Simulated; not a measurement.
# Mg3MoBr2: from a guess to a relaxed structure

Where does this trial cell of Mg3MoBr2 go when cell and atoms are let free?

Computed with an electronic-structure code (DFT PBE, scalar-relativistic, plane waves, PAW, unless a step's input says otherwise).

## Step 1: The structure to begin with

Symmetry: P6/mmm, No. 191, hexagonal system. The conventional cell has a = 4.542 Å, b = 4.542 Å, c = 7.642 Å, α = 90.00°, β = 90.00°, γ = 120.00°. Around Mg (site symmetry -6m2) lie 6 Mg at 2.62 Å. Around Mg (site symmetry 6/mmm) lie 2 Br at 2.03 Å. Mo (site symmetry 6/mmm) is surrounded by 2 Br at 1.79 Å. Br (site symmetry 6mm) has 1 Mo at 1.79 Å and 1 Mg at 2.03 Å as nearest neighbours.

Structure file:

```
Mg Mo Br
1.0
     4.54217    0.00000    0.00000
    -2.27108    3.93363    0.00000
     0.00000    0.00000    7.64217
Mg Mo Br
3 1 2
Direct
  0.33333 0.66667 0.00000
  0.66667 0.33333 0.00000
  0.00000 0.00000 0.00000
  0.00000 0.00000 0.50000
  0.00000 0.00000 0.73478
  0.00000 0.00000 0.26522
```

Recipe of the guess: random cell by space group and Wyckoff sites (P6/mmm, No. 191). Lengths come from tabulated atomic sizes and are only a guess.

## Step 2: Probe: one point on a coarse mesh

input.yaml reads:

```yaml
crystal:
  lattice:
    - [4.54216661, 0.0, 0.0]
    - [-2.27108331, 3.93363167, 0.0]
    - [0.0, 0.0, 7.64216794]
  atoms:
    - { symbol: Mg, position: [0.33333333, 0.66666667, 0.0] }
    - { symbol: Mg, position: [0.66666667, 0.33333333, 0.0] }
    - { symbol: Mg, position: [0.0, 0.0, 0.0] }
    - { symbol: Mo, position: [0.0, 0.0, 0.5], spin: 1.0 }
    - { symbol: Br, position: [0.0, 0.0, 0.73477512] }
    - { symbol: Br, position: [0.0, 0.0, 0.26522488] }
basis:
  ecutwfc: 420
kpoints:
  mp_grid: { grid: [6, 6, 2] }
hamiltonian:
  xc: pbe
scf:
  occupations: { method: gaussian, width: 0.1 }
  lower_state_search: "off"
output:
  forces: true
  stress: true
  eigenvalues: true
  populations: true
magnetization:
  spin_polarized: true
```

The run is started by

```
$ dft run input.yaml --threads 1 --pin off --max-ram 2560MiB --backend cpu --events-out ev --progress --plain --runs-dir out
```

Log (excerpt; [...] marks lines left out):

```text
Warning: RAYON_NUM_THREADS=1 ignored (pool sized by the plan → 1); use --threads N
[...]
Pseudopotentials: kind: paw
Pseudopotential: Mg, paw, valence charge 10, recommended cutoff 420 eV (normal), Mg.paw
Pseudopotential: Mo, paw, valence charge 14, recommended cutoff 420 eV (normal), Mo.paw
Pseudopotential: Br, paw, valence charge 7, recommended cutoff 420 eV (normal), Br.paw
Functional definition: PBE
[...]
Crystal: 6 atoms, lattice volume = 136.544 Å³
Basis set: ecut = 420 eV, 2647 PW (Γ), exchange–correlation on 64×64×108 points (8 copies of the dense FFT grid, shifted against one another)
Bands: 36, of which v1, the nominal top of the filled ones, is band 29 counted from 1 (28 counted from 0)
Symmetry: 24 space group operations
Space group: P6/mmm (ITA 191), of the structure as read, at distance tolerance 5.1e-5 Å
Magnetic group: BNS 191.233 (UNI 1463), of the structure as read, at distance tolerance 5.1e-5 Å
k-points: 14 of 72
[...]
Starting moments: Σ|m| = 1 μB on 1 of 6 sites
[...]
SCF iter   1: F=—  HF=-16284.446926 eV  |F-HF|=—  |Δ(HF+E_count)|=         —  Δρ=6.77e-2 (↑6.77e-2 ↓4.85e-2)  dr2=1.21e2  dr2_m=3.34e-1  M=0.257 μB ∫|m|=0.298 μB  β_m=0.30  ethr=3.10e-3  ⟨swp⟩=8.8  Hψ=5431  notcnv=0
[...]
spin=Collinear: Kerker preconditioning applied to the charge; magnetization (m = ρ↑ − ρ↓) channel mixes plain (no charge-response kernel on spin).
[...]
SCF converged after 16 iterations
Magnetization: 2.1228 μB (30.0614 up, 27.9386 down)
Absolute magnetization: 2.4103 μB (∫|ρ↑−ρ↓|, with the PAW one-centre terms)
Spin contamination: 0.1295 ħ² per cell (⟨S²⟩ above its minimum at these occupations)
Per-site moments (μB) at R_I (Å): [(-0.024349079132617805, 1.0817487095911986), (-0.024349079132617805, 1.0817487095911986), (-0.005056891661682808, 0.8360933933658682), (0.8063418081936906, 0.7401037442591318), (-0.0038099254860345347, 0.7401037442591318), (-0.003809925486034377, [...]
Free energy (F): -16271.391364 eV
[...]
E sigma→0 (E₀):  -16271.382903 eV
Entropy (-TS):   -0.016921 eV (-2.820 meV/atom)
Fermi energy:    7.565513 eV
[...]
--- Forces (eV/Å), atoms counted from 1 ---
  atom   1  Mg    -0.00000000     0.00000000     0.00000000
  atom   2  Mg     0.00000000    -0.00000000     0.00000000
  atom   3  Mg     0.00000000     0.00000000     0.00000000
  atom   4  Mo     0.00000000    -0.00000000     0.00000000
  atom   5  Br     0.00000000     0.00000000    23.86812402
  atom   6  Br     0.00000000     0.00000000   -23.86812402
[...]
--- Stress (GPa, compression-positive) ---
       15.398842       0.000000       0.000000
        0.000000      15.398842       0.000000
        0.000000       0.000000     175.053868
  P = ⅓ Tr σ = 68.6172 GPa (686.172 kbar)
--- Band table (eV; the first three rows and the last of 28) ---
[...]
--- Löwdin populations: 6 sites ---
  site symbol       q [e]    m [muB]
     0     Mg      9.4352    -0.0215
     1     Mg      9.4352    -0.0215
     2     Mg      8.9830    -0.0460
     3     Mo     14.7811     2.1672
     4     Br      6.8950     0.0340
     5     Br      6.8950     0.0340
  spilling = 0.027162 (of n_electrons = 58.000000)
```

Run time: 12 s. Hardware: 1 thread of Arm Neoverse V2, shared host; peak memory 0.43 GiB.

By site:

```csv
atom,moment in the atom's sphere (μB),Löwdin electrons
Mg1,-0.02,9.44
Mg2,-0.02,9.44
Mg3,-0.01,8.98
Mo4,0.81,14.78
Br5,0.00,6.90
Br6,0.00,6.90
```

The Löwdin counts miss 1.58 of the 58 electrons, which the atomic orbitals do not span, so they are no charges.

From the probe: pressure 68.6 GPa, largest force 23.87 eV/Å, gap on this mesh none (metal). A cheap, loose relaxation comes first.

## Step 3: Rough relaxation on the coarse mesh

input.yaml, as its differences from that of step 2:

```diff
@@ -28 +28,6 @@
   spin_polarized: true
+relax:
+  adjacent_minimum: "off"
+  f_tol: 0.04
+  max_steps: 70
+  cell: { stress_tol: 0.4 }
```

The run is started by

```
$ dft run input.yaml --threads 1 --pin off --max-ram 2560MiB --backend cpu --events-out ev --progress --plain --runs-dir out
```

Log:

```text
Warning: RAYON_NUM_THREADS=1 ignored (pool sized by the plan → 1); use --threads N
Engine: dft, aarch64-unknown-linux-gnu
[... 5 set-up lines as earlier in the session ...]
  parameter kappa = 0.804
  parameter beta = 0.06672455060314922
  exchange = pbe_x(kappa = kappa, mu = beta*pi^2/3)
  correlation = pbe_c(beta = beta)
Crystal: 6 atoms, lattice volume = 136.544 Å³
Basis set: ecut = 420 eV, 2647 PW (Γ), exchange–correlation on 64×64×108 points (8 copies of the dense FFT grid, shifted against one another)
Bands: 36, of which v1, the nominal top of the filled ones, is band 29 counted from 1 (28 counted from 0)
[... 2 set-up lines as earlier in the session ...]
Magnetic group: BNS 191.233 (UNI 1463), of the structure as read, at distance tolerance 5.1e-5 Å
k-points: 14 of 72
Non-local potential: Mg, projectors of the file, l = 0: 3, l = 1: 2, l = 2: 1
Non-local potential: Mo, projectors of the file, l = 0: 3, l = 1: 2, l = 2: 2, l = 3: 1
Non-local potential: Br, projectors of the file, l = 0: 2, l = 1: 2, l = 2: 2
PAW form: soft (Blöchl's): semilocal exchange-correlation on the pseudo side does not see the compensation charge
PAW one-centre angular grid: Mg, 110 points (default); XC on 64 Gauss nodes
PAW one-centre angular grid: Mo, 590 points (default); XC on 64 Gauss nodes
PAW one-centre angular grid: Br, 110 points (default); XC on 64 Gauss nodes
Initial density: superposition of atomic densities (chi_scale 0.1, normalization cell, long waves kept (reshape's long-wave potential 0.69 eV rms))
Starting moments: Σ|m| = 1 μB on 1 of 6 sites
Initial wavefunctions: pseudopotential atomic-orbital guess
Functional: x = pbe(κ = 0.804, μ = 0.2195149727645171), c = pbe(β = 0.06672455060314922)
SCF iter   1: F=—  HF=-16284.446926 eV  |F-HF|=—  |Δ(HF+E_count)|=         —  Δρ=6.77e-2 (↑6.77e-2 ↓4.85e-2)  dr2=1.21e2  dr2_m=3.34e-1  M=0.257 μB ∫|m|=0.298 μB  β_m=0.30  ethr=3.10e-3  ⟨swp⟩=8.8  Hψ=5431  notcnv=0
preconditioner: auto → Kerker (q_TF=auto, 2.365 Å⁻¹)  [metal: Δε(μ)=0.051 eV  Ē_g=6.652 eV  σ=0.100 eV  W_gap=0.28  n_scr=34 (ndim 8)  ℏωp=14.9 eV  f_vac=0.035  D(μ)=4.32/eV (n_scr^D=34)]
spin=Collinear: Kerker preconditioning applied to the charge; magnetization (m = ρ↑ − ρ↓) channel mixes plain (no charge-response kernel on spin).
SCF iter   2: F=—  HF=-16276.328482 eV  |F-HF|=—  |Δ(HF+E_count)|=    8.12e0  Δρ=3.30e-2 (↑3.30e-2 ↓3.18e-2)  dr2=3.77e1  dr2_m=8.76e-2  M=0.488 μB ∫|m|=0.528 μB  β_m=0.30  ethr=3.10e-3  ⟨swp⟩=3.3  Hψ=1977  notcnv=0  defer=41
SCF iter   3: F=—  HF=-16273.087197 eV  |F-HF|=—  |Δ(HF+E_count)|=    3.24e0  Δρ=3.34e-2 (↑3.34e-2 ↓2.43e-2)  dr2=7.61e0  dr2_m=8.22e-2  M=1.000 μB ∫|m|=1.079 μB  β_m=1.00  ethr=3.10e-3  ⟨swp⟩=4.1  Hψ=2132  notcnv=0  defer=30
SCF iter   4: F=—  HF=-16272.488871 eV  |F-HF|=—  |Δ(HF+E_count)|=   5.98e-1  Δρ=1.59e-2 (↑1.23e-2 ↓1.59e-2)  dr2=8.88e0  dr2_m=1.65e-2  M=1.261 μB ∫|m|=1.336 μB  β_m=1.00  ethr=3.10e-3  ⟨swp⟩=2.6  Hψ=1842  notcnv=0  defer=37
SCF iter   5: F=—  HF=-16271.465355 eV  |F-HF|=—  |Δ(HF+E_count)|=    1.02e0  Δρ=1.78e-2 (↑1.78e-2 ↓6.23e-3)  dr2=1.08e0  dr2_m=1.11e-1  M=1.961 μB ∫|m|=2.056 μB  β_m=1.00  ethr=3.10e-3  ⟨swp⟩=3.2  Hψ=1758  notcnv=0  defer=32
SCF iter   6: F=—  HF=-16271.546639 eV  |F-HF|=—  |Δ(HF+E_count)|=   8.13e-2  Δρ=1.53e-2 (↑1.53e-2 ↓8.55e-3)  dr2=2.68e0  dr2_m=1.89e-2  M=1.692 μB ∫|m|=1.848 μB  β_m=0.30  ethr=1.87e-3  ⟨swp⟩=3.2  Hψ=2080  notcnv=0  defer=37
SCF iter   7: F=—  HF=-16271.359713 eV  |F-HF|=—  |Δ(HF+E_count)|=   1.87e-1  Δρ=5.95e-3 (↑5.95e-3 ↓2.40e-3)  dr2=8.48e-2  dr2_m=1.70e-2  M=2.080 μB ∫|m|=2.260 μB  β_m=1.00  ethr=1.87e-3  ⟨swp⟩=2.4  Hψ=1470  notcnv=0  defer=40
SCF iter   8: F=—  HF=-16271.378352 eV  |F-HF|=—  |Δ(HF+E_count)|=   1.86e-2  Δρ=3.24e-3 (↑3.24e-3 ↓1.75e-3)  dr2=5.75e-2  dr2_m=1.57e-3  M=2.117 μB ∫|m|=2.340 μB  β_m=1.00  ethr=1.46e-4  ⟨swp⟩=1.8  Hψ=1289  notcnv=0  defer=37
SCF iter   9: F=—  HF=-16271.384839 eV  |F-HF|=—  |Δ(HF+E_count)|=   6.49e-3  Δρ=7.83e-4 (↑7.83e-4 ↓7.12e-4)  dr2=1.85e-3  dr2_m=1.03e-4  M=2.112 μB ∫|m|=2.364 μB  β_m=0.30  ethr=9.92e-5  ⟨swp⟩=2.2  Hψ=1717  notcnv=0  defer=37
Mixer restart at iter 9: flushing history
spin-set hold released at iteration 9 (site moments contracting): the magnetisation degrees of freedom join the quasi-Newton model from the next iteration; the mixer history was flushed
SCF iter  10: F=—  HF=-16271.387359 eV  |F-HF|=—  |Δ(HF+E_count)|=   2.52e-3  Δρ=5.45e-4 (↑5.45e-4 ↓4.96e-4)  dr2=9.35e-4  dr2_m=7.96e-5  M=2.114 μB ∫|m|=2.372 μB  β_m=0.60  ethr=3.19e-6  ⟨swp⟩=2.0  Hψ=1381  notcnv=0  defer=37
SCF iter  11: F=—  HF=-16271.391034 eV  |F-HF|=—  |Δ(HF+E_count)|=   3.67e-3  Δρ=2.43e-4 (↑2.43e-4 ↓2.21e-4)  dr2=2.96e-4  dr2_m=3.95e-5  M=2.121 μB ∫|m|=2.396 μB  β_m=0.80  ethr=1.61e-6  ⟨swp⟩=2.0  Hψ=1778  notcnv=0  defer=37
SCF iter  12: F=—  HF=-16271.391374 eV  |F-HF|=—  |Δ(HF+E_count)|=   3.41e-4  Δρ=1.03e-4 (↑7.04e-5 ↓1.03e-4)  dr2=2.32e-4  dr2_m=1.34e-6  M=2.123 μB ∫|m|=2.407 μB  β_m=0.90  ethr=5.10e-7  ⟨swp⟩=2.0  Hψ=1252  notcnv=0  defer=37
SCF iter  13: F=—  HF=-16271.391407 eV  |F-HF|=—  |Δ(HF+E_count)|=   3.22e-5  Δρ=5.07e-5 (↑4.87e-5 ↓5.07e-5)  dr2=5.09e-5  dr2_m=5.09e-8  M=2.124 μB ∫|m|=2.410 μB  β_m=0.95  ethr=3.99e-7  ⟨swp⟩=1.9  Hψ=1017  notcnv=0  defer=37
SCF iter  14: F=—  HF=-16271.391363 eV  |F-HF|=—  |Δ(HF+E_count)|=   4.35e-5  Δρ=4.35e-5 (↑4.35e-5 ↓1.82e-5)  dr2=1.05e-5  dr2_m=8.79e-7  M=2.123 μB ∫|m|=2.411 μB  β_m=0.98  ethr=8.77e-8  ⟨swp⟩=2.0  Hψ=1279  notcnv=0  defer=38
SCF iter  15: F=—  HF=-16271.391364 eV  |F-HF|=—  |Δ(HF+E_count)|=   4.78e-7  Δρ=6.75e-6 (↑4.09e-6 ↓6.75e-6)  dr2=8.98e-8  dr2_m=2.27e-8  M=2.123 μB ∫|m|=2.409 μB  β_m=0.99  ethr=1.81e-8  ⟨swp⟩=1.5  Hψ=1084  notcnv=0  defer=38
SCF iter  16: F=-16271.391364 eV  HF=-16271.391364 eV  |F-HF|=3.50e-9  |Δ(HF+E_count)|=   9.44e-8  Δρ=2.37e-6 (↑1.52e-6 ↓2.37e-6)  dr2=2.38e-8  dr2_m=1.90e-9  M=2.123 μB ∫|m|=2.409 μB  ethr=1.55e-10  ⟨swp⟩=9.8  Hψ=5246  notcnv=0
SCF 1 converged in 16 iterations: F = -16271.391364 eV  dr2 = 2.38e-8
relax step   1: F+E_penalty+E_count = -16271.39136363 eV  Δ(F+E_penalty+E_count) = +0.000e0 eV  max|allowed force component| = 2.387e1 eV/Å  Δτ_max = 0.0000 Å  P = +68.617 GPa  Ω = 136.544 Å³  (16 SCF iters, dr2 threshold 1.00e-7 eV, accepted)
[... from here on, the SCF cycles and remarks between the steps are left out ...]
relax step   2: F+E_penalty+E_count = -16280.43206864 eV  Δ(F+E_penalty+E_count) = -9.041e0 eV  max|allowed force component| = 1.951e0 eV/Å  Δτ_max = 0.1439 Å  P = +42.272 GPa  Ω = 144.724 Å³  energy of the carried Pulay correction = -1.141e-3 eV  (10 SCF iters, dr2 threshold 6.00e-7 eV, accepted)
relax step   3: F+E_penalty+E_count = -16284.06028923 eV  Δ(F+E_penalty+E_count) = -3.628e0 eV  max|allowed force component| = 1.523e0 eV/Å  Δτ_max = 0.0155 Å  P = +29.433 GPa  Ω = 155.356 Å³  energy of the carried Pulay correction = -2.528e-3 eV  (10 SCF iters, dr2 threshold 6.00e-7 eV, accepted)
relax step   4: F+E_penalty+E_count = -16286.60621740 eV  Δ(F+E_penalty+E_count) = -2.546e0 eV  max|allowed force component| = 5.077e-1 eV/Å  Δτ_max = 0.0030 Å  P = +19.845 GPa  Ω = 167.471 Å³  energy of the carried Pulay correction = -3.992e-3 eV  (11 SCF iters, dr2 threshold 6.00e-7 eV, accepted)
relax step   5: F+E_penalty+E_count = -16288.42926480 eV  Δ(F+E_penalty+E_count) = -1.823e0 eV  max|allowed force component| = 2.779e-1 eV/Å  Δτ_max = 0.0063 Å  P = +13.456 GPa  Ω = 181.291 Å³  energy of the carried Pulay correction = -5.527e-3 eV  (11 SCF iters, dr2 threshold 6.00e-7 eV, accepted)
relax step   6: F+E_penalty+E_count = -16289.74185789 eV  Δ(F+E_penalty+E_count) = -1.313e0 eV  max|allowed force component| = 9.674e-2 eV/Å  Δτ_max = 0.0069 Å  P = +7.275 GPa  Ω = 199.905 Å³  energy of the carried Pulay correction = -7.401e-3 eV  (12 SCF iters, dr2 threshold 6.00e-7 eV, accepted)
relax step   7: F+E_penalty+E_count = -16290.42446671 eV  Δ(F+E_penalty+E_count) = -6.826e-1 eV  max|allowed force component| = 2.211e-1 eV/Å  Δτ_max = 0.0121 Å  P = +2.947 GPa  Ω = 219.870 Å³  energy of the carried Pulay correction = -9.199e-3 eV  (9 SCF iters, dr2 threshold 6.00e-7 eV, accepted)
relax step   8: F+E_penalty+E_count = -16290.58766532 eV  Δ(F+E_penalty+E_count) = -1.632e-1 eV  max|allowed force component| = 1.972e-1 eV/Å  Δτ_max = 0.0149 Å  P = -0.010 GPa  Ω = 237.011 Å³  energy of the carried Pulay correction = -1.060e-2 eV  (9 SCF iters, dr2 threshold 6.00e-7 eV, accepted)
relax step   9: F+E_penalty+E_count = -16290.58974096 eV  Δ(F+E_penalty+E_count) = -2.076e-3 eV  max|allowed force component| = 1.109e-1 eV/Å  Δτ_max = 0.0051 Å  P = -0.034 GPa  Ω = 237.483 Å³  energy of the carried Pulay correction = -1.063e-2 eV  (6 SCF iters, dr2 threshold 6.00e-7 eV, accepted)
relax step  10: F+E_penalty+E_count = -16290.59068383 eV  Δ(F+E_penalty+E_count) = -9.429e-4 eV  max|allowed force component| = 3.332e-3 eV/Å  Δτ_max = 0.0066 Å  P = +0.003 GPa  Ω = 237.498 Å³  energy of the carried Pulay correction = -1.063e-2 eV  (6 SCF iters, dr2 threshold 6.00e-7 eV, accepted)
relax step  11: F+E_penalty+E_count = -16291.05282452 eV  Δ(F+E_penalty+E_count) = -4.621e-1 eV  max|allowed force component| = 1.416e-3 eV/Å  Δτ_max = 0.0000 Å  P = +2.354 GPa  Ω = 237.498 Å³  stress off target by 4.64e0 GPa  SCF on the basis re-selected at this cell (its energy is not comparable with the rows above)  (9 SCF iters)
relax step  12: F+E_penalty+E_count = -16291.25300008 eV  Δ(F+E_penalty+E_count) = -2.002e-1 eV  max|allowed force component| = 4.829e-2 eV/Å  Δτ_max = 0.0244 Å  P = +0.607 GPa  Ω = 255.923 Å³  energy of the carried Pulay correction = -1.092e-3 eV  (9 SCF iters, dr2 threshold 6.00e-7 eV, accepted)
relax step  13: F+E_penalty+E_count = -16291.26999114 eV  Δ(F+E_penalty+E_count) = -1.699e-2 eV  max|allowed force component| = 3.401e-3 eV/Å  Δτ_max = 0.0256 Å  P = -0.182 GPa  Ω = 268.546 Å³  energy of the carried Pulay correction = -2.108e-3 eV  (9 SCF iters, dr2 threshold 6.00e-7 eV, accepted)
relax step  14: F+E_penalty+E_count = -16291.27304994 eV  Δ(F+E_penalty+E_count) = -3.059e-3 eV  max|allowed force component| = 6.849e-3 eV/Å  Δτ_max = 0.0074 Å  P = +0.020 GPa  Ω = 265.440 Å³  energy of the carried Pulay correction = -1.830e-3 eV  (7 SCF iters, dr2 threshold 4.52e-7 eV, accepted)
relax step  15: F+E_penalty+E_count = -16291.27413778 eV  Δ(F+E_penalty+E_count) = -1.088e-3 eV  max|allowed force component| = 6.844e-3 eV/Å  Δτ_max = 0.0000 Å  P = +0.012 GPa  Ω = 265.440 Å³  stress off target by 3.33e-2 GPa  SCF on the basis re-selected at this cell (its energy is not comparable with the rows above)  (5 SCF iters)
basis re-selected at this cell: Δ(F+E_penalty+E_count) = -1.088e-3 eV, ΔP = -0.007 GPa vs the last step (what re-selecting the basis moved, of the pressure what is left beyond the Pulay correction that the steps carried, after the strain that the cell walked since its last selection, with what the two solves' SCF thresholds leave and, on support functions, any second-order correction that the steps lacked; it is no measure of the basis error at this ecutwfc). This SCF's stress stands 3.33e-2 GPa from its target on what of the cell is left free (relax.cell.stress_tol is 4.00e-1 GPa) and its largest allowed force component is 6.84e-3 eV/Å (relax.f_tol is 4.00e-2 eV/Å): within both
SCF converged after 5 iterations
Magnetization: 4.8008 μB (31.4004 up, 26.5996 down)
Absolute magnetization: 5.0661 μB (∫|ρ↑−ρ↓|, with the PAW one-centre terms)
Spin contamination: 0.1455 ħ² per cell (⟨S²⟩ above its minimum at these occupations)
Per-site moments (μB) at R_I (Å): [(-0.01597453752421176, 1.2750106602935087), (-0.015974537524211897, 1.2750106602935087), (-0.007786748892721381, 1.15199235431345), (3.094869296292582, 1.0536213736758713), (0.008546104328435377, 1.0536213736758713), (0.008546104328435094, 1.0536213736758722)]
Free energy (F): -16291.274138 eV
Harris-Foulkes:  -16291.274138 eV  (|F-HF|=1.69e-7)
Internal energy: -16291.262016 eV  (E = F + TS)
E sigma→0 (E₀):  -16291.268077 eV
Entropy (-TS):   -0.012121 eV (-2.020 meV/atom)
Fermi energy:    2.018307 eV
--- Per-component energies (eV) ---
  E_band       = -1562.419687
  E_kinetic    = 929.950110
  E_local      = -9212.660743  (includes V_loc(G=0)·N_el)
  E_nonlocal   = 578.336295
  E_hartree    = 3469.148565
  E_xc         = -792.403026
  E_vxc        = -538.725368  (∫ρ·V_xc dr)
  E_paw        = -8575.945554  (= ΣΔE_a)
  E_vpaw       = -257.619229  (= ΣTr[D̂ρ^β])
  E_aug_tail   = 0.000037  (compensation charges beyond the density's cutoff)
  E_ewald      = -2687.687699
  E_smearing   = -0.012121  (= −TS)
  E_closure    = -0.000000  (closes the sum)
  Σ components = -16291.274138   (vs F -16291.274138, Δ=0.00e0)
--- Forces (eV/Å), atoms counted from 1 ---
  atom   1  Mg     0.00000000    -0.00000000     0.00000000
  atom   2  Mg    -0.00000000     0.00000000     0.00000000
  atom   3  Mg     0.00000000    -0.00000000     0.00000000
  atom   4  Mo    -0.00000000    -0.00000000     0.00000000
  atom   5  Br    -0.00000000     0.00000000     0.00684441
  atom   6  Br     0.00000000    -0.00000000    -0.00684441
  max |Σ_I F_I| component: 9.25e-18 eV/Å
--- Stress (GPa, compression-positive) ---
        0.002015      -0.000000      -0.000000
       -0.000000       0.002015       0.000000
       -0.000000       0.000000       0.033288
  P = ⅓ Tr σ = 0.0124 GPa (0.124 kbar)
--- Band table (eV; the first three rows and the last of 28) ---
  k-point 0 ↑: bands = ["-74.2669", "-74.2646", "-74.2099", "-59.2888", "-41.0897", "-41.0865", "-40.9976", "-40.9976", "-40.9888", "-40.9856", "-40.9856", "-40.9491", "-40.9491", "-33.6114", "-33.5318", "-33.5318", "-13.4175", "-13.2687", "-3.9086", "-2.2201", "-1.9139", "-1.4638", "-1.4638", "-1.1426", "-1.1426", "0.6441", "1.0700", "1.0700", "1.6162", "1.6162", "2.9098", "3.3581", "3.3581", "3.5299", "3.5299", "4.2614"]
[... 3 lines left out ...]
--- Relaxed structure (13 steps of the walk, 13 accepted, 2 SCFs on fresh bases) ---
  F+E_penalty+E_count = -16291.27413778 eV   max|allowed force component| = 6.844e-3 eV/Å   (the final SCF, on the basis selected at the relaxed cell)
  cell:  # Å, volume = 265.4405 Å³
    - [5.353656348655273, 3.402489785358085e-9, 0.0]
    - [-2.6768281772742784, 4.63640239936606, 0.0]
    - [0.0, 0.0, 10.69388474176641]
  atoms:
    - { symbol: Mg, position: [0.3333333333333333, 0.6666666666666666, 0.0] }
    - { symbol: Mg, position: [0.6666666666666665, 0.33333333333333337, 0.0] }
    - { symbol: Mg, position: [3.5800299816743063e-35, 1.3085912244496465e-34, 0.0] }
    - { symbol: Mo, position: [-6.111969118549226e-35, 1.0625132185401136e-36, 0.4999999999999999] }
    - { symbol: Br, position: [1.091708633224546e-34, -1.4199426061158897e-34, 0.7388499310430869] }
    - { symbol: Br, position: [-1.4715986800454157e-34, -6.192326765445757e-35, 0.2611500689569128] }
--- Löwdin populations: 6 sites ---
  site symbol       q [e]    m [muB]
     0     Mg      9.4601    -0.0104
     1     Mg      9.4601    -0.0104
     2     Mg      9.3191    -0.0094
     3     Mo     13.6294     4.7731
     4     Br      7.5231     0.0307
     5     Br      7.5231     0.0307
  spilling = 0.018705 (of n_electrons = 58.000000)
```

It took 2.5 min on 1 thread of Arm Neoverse V2, shared host; peak memory 0.59 GiB.

Relaxation path:

| step | energy from step 1 (eV/cell) | largest force component (eV/Å) | pressure (GPa) | volume (Å³) |
| --- | --- | --- | --- | --- |
| 1 | 0.0000 | 23.8681 | 68.62 | 136.54 |
| 2 | -9.0407 | 1.9515 | 42.27 | 144.72 |
| 3 | -12.6689 | 1.5231 | 29.43 | 155.36 |
| 4 | -15.2149 | 0.5077 | 19.84 | 167.47 |
| 5 | -17.0379 | 0.2779 | 13.46 | 181.29 |
| 6 | -18.3505 | 0.0967 | 7.28 | 199.90 |
| 7 | -19.0331 | 0.2211 | 2.95 | 219.87 |
| 8 | -19.1963 | 0.1972 | -0.01 | 237.01 |
| 9 | -19.1984 | 0.1109 | -0.03 | 237.48 |
| 10 | -19.1993 | 0.0033 | 0.00 | 237.50 |
| 11 | -19.6615 | 0.0014 | 2.35 | 237.50 |
| 12 | -19.8616 | 0.0483 | 0.61 | 255.92 |
| 13 | -19.8786 | 0.0034 | -0.18 | 268.55 |
| 14 | -19.8817 | 0.0068 | 0.02 | 265.44 |
| 15 | -19.8828 | 0.0068 | 0.01 | 265.44 |

Step 1 is the start. Steps 11, 15 each repeat the geometry before them on a plane-wave basis chosen anew, so the energy can jump there without any move.

|  | before | after | change |
| --- | --- | --- | --- |
| a (Å) | 4.542 | 5.354 | +17.9 % |
| b (Å) | 4.542 | 5.354 | +17.9 % |
| c (Å) | 7.642 | 10.694 | +39.9 % |
| volume (Å³/atom) | 22.76 | 44.24 | +94.4 % |
| shortest distance (Å) | 1.794 | 2.554 | +42.4 % |
| space group (0.01 Å) | P6/mmm | P6/mmm | same |

Forces and stress were held to the start's 24 operations: a distortion of lower symmetry was not tested.

By site:

```
atom  moment in the atom's sphere (μB)  Löwdin electrons
 Mg1                             -0.02              9.46
 Mg2                             -0.02              9.46
 Mg3                             -0.01              9.32
 Mo4                              3.09             13.63
 Br5                              0.01              7.52
 Br6                              0.01              7.52
```

The Löwdin counts miss 1.08 of the 58 electrons, which the atomic orbitals do not span, so they are no charges.

(Part 1 of 2 ends here.)
